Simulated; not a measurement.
# Si: the cost of one run

Computed with an electronic-structure code (DFT r2SCAN, scalar-relativistic, plane waves, PAW, unless a step's input says otherwise).

**1. Starting point**

The structure is trigonal, space group R-3m (No. 166). Conventional cell: a = 3.262 Å, b = 3.262 Å, c = 6.318 Å, α = 90.00°, β = 90.00°, γ = 120.00°. Si (site symmetry -3m) has 6 Si at 2.83 Å as nearest neighbours.

Structure file:

```
CELL_PARAMETERS angstrom
1.63079 0.94154 2.10589
-1.63079 0.94154 2.10589
0.00000 -1.88308 2.10589
ATOMIC_POSITIONS crystal
Si 0.00000 0.00000 0.00000
```

This is candidate A: alpha-mercury type (R-3m, No. 166).

(A quick probe on a coarse mesh, which set the mesh and smearing, is not shown.)

**3. A loose first relaxation (candidate A)**

The input, input.yaml:

```yaml
crystal:
  lattice:
    - [1.6307939429, 0.941539322, 2.1058917397]
    - [-1.6307939429, 0.941539322, 2.1058917397]
    - [0.0, -1.8830786438, 2.1058917397]
  atoms:
    - { symbol: Si, position: [0.0, 0.0, 0.0] }
basis:
  ecutwfc: 500
kpoints:
  mp_grid: { grid: [6, 6, 6] }
hamiltonian:
  xc: r2scan
scf:
  occupations: { method: gaussian, width: 0.1 }
  lower_state_search: "off"
output:
  forces: true
  stress: true
  eigenvalues: true
relax:
  adjacent_minimum: "off"
  f_tol: 0.04
  max_steps: 70
  cell: { stress_tol: 0.4 }
```

**Question.** How long does this run take on 1 thread of an x86-64 CPU, shared host, and how much memory does it need?

About 6.7 s, with a peak of 0.38 GiB.
